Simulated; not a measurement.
# La2S3: a trial structure relaxed, part 3 of 3

The task: take a trial cell of La2S3 to zero force and stress.

DFT PBE, scalar-relativistic, plane waves, PAW.

## Step 4: Final relaxation

The end of the coarse run is made exact in the group found at a tolerance of 0.06 Å and reduced to its primitive cell.

The input, input.yaml:

```yaml
crystal:
  lattice:
    - [0.0, 4.3067891972, 8.4509601265]
    - [3.7206986018, 0.0, 8.4509601265]
    - [3.7206986018, 4.3067891972, 0.0]
  atoms:
    - { symbol: La, position: [0.1574968287, 0.1574968287, 0.8425031713] }
    - { symbol: La, position: [0.8425031713, 0.8425031713, 0.1574968287] }
    - { symbol: S, position: [0.0, 0.0, 0.0] }
    - { symbol: S, position: [0.5, 0.0, 0.0] }
    - { symbol: S, position: [0.0, 0.5, 0.5] }
basis:
  ecutwfc: 420
kpoints:
  mp_grid: { grid: [6, 6, 6] }
hamiltonian:
  xc: pbe
scf:
  occupations: { method: gaussian, width: 0.02 }
output:
  forces: true
  stress: true
  eigenvalues: true
relax:
  adjacent_minimum: "off"
  f_tol: 0.01
  max_steps: 80
  cell: { stress_tol: 0.05 }
```

Started as:

```console
> dft run input.yaml --threads 1 --pin off --max-ram 2560MiB --backend cpu --events-out ev --progress --plain --runs-dir out
```

Standard output, shortened:

```text
Warning: RAYON_NUM_THREADS=1 ignored (pool sized by the plan → 1); use --threads N
[...]
Pseudopotentials: kind: paw
Pseudopotential: La, paw, valence charge 11, recommended cutoff 420 eV (normal), La.paw
Pseudopotential: S, paw, valence charge 6, recommended cutoff 420 eV (normal), S.paw
Functional definition: PBE
[...]
Crystal: 5 atoms, lattice volume = 270.841 Å³
[...]
  cell:  # Å, volume = 270.8408 Å³
    - [0.0, 4.3067891972, 8.4509601265]
    - [3.7206986018, 0.0, 8.4509601265]
    - [3.7206986018, 4.3067891972, 0.0]
  atoms:
    - { symbol: La, position: [0.1574968287, 0.1574968287, 0.8425031713] }
    - { symbol: La, position: [0.8425031713, 0.8425031713, 0.15749682870000004] }
    - { symbol: S, position: [0.0, 0.0, 0.0] }
    - { symbol: S, position: [0.5, 0.0, 0.0] }
    - { symbol: S, position: [0.0, 0.5, 0.5] }
```

Wall time 38 s (1 thread of Arm Neoverse V2, shared host); peak memory 0.65 GiB.

Step by step:

| step | energy from step 1 (eV/cell) | largest force component (eV/Å) | pressure (GPa) | volume (Å³) |
| --- | --- | --- | --- | --- |
| 1 | 0.0000 | 0.0050 | -0.01 | 270.84 |
| 2 | 0.0000 | 0.0049 | -0.01 | 270.84 |

Step 1 is the start. Step 2 repeats the geometry before it on a plane-wave basis chosen anew for that cell, so its energy need not be comparable with the rows above.

Lengths and angles in the start's conventional setting:

|  | before | after | change |
| --- | --- | --- | --- |
| a (Å) | 7.441 | 7.441 | 0.0 % |
| b (Å) | 8.614 | 8.614 | 0.0 % |
| c (Å) | 16.902 | 16.902 | 0.0 % |
| volume (Å³/atom) | 54.17 | 54.17 | 0.0 % |
| shortest distance (Å) | 2.661 | 2.661 | 0.0 % |
| space group (0.01 Å) | Fmmm | Fmmm | same |

The run keeps the 8 symmetry operations of the start, so it could not have lowered the symmetry.

## Step 5: Outcome

The summary covers parts 1 to 3. Changes of volume or cell count from the first structure of part 1.

| quantity | value |
| --- | --- |
| symmetry at the end (tolerance 0.02 Å) | space group Fmmm (No. 69) |
| conventional cell | a = 7.441 Å, b = 8.614 Å, c = 16.902 Å, α = 90.00°, β = 90.00°, γ = 90.00° |
| volume | 54.17 Å³/atom |
| energy over the elements | -1.35 eV/atom |
| gap on the mesh | 1.48 eV |

**Reading.** The space group Fmmm (No. 69) is kept, and the volume per atom grows by 71.9 % from the first guess. A negative formation energy is needed for stability but isn't enough; other structures and compounds were not set against it here. No finished test with a distortion of lower symmetry is shown, so the end may be a saddle point. Spin-orbit coupling is left out, which matters for the bands of La.
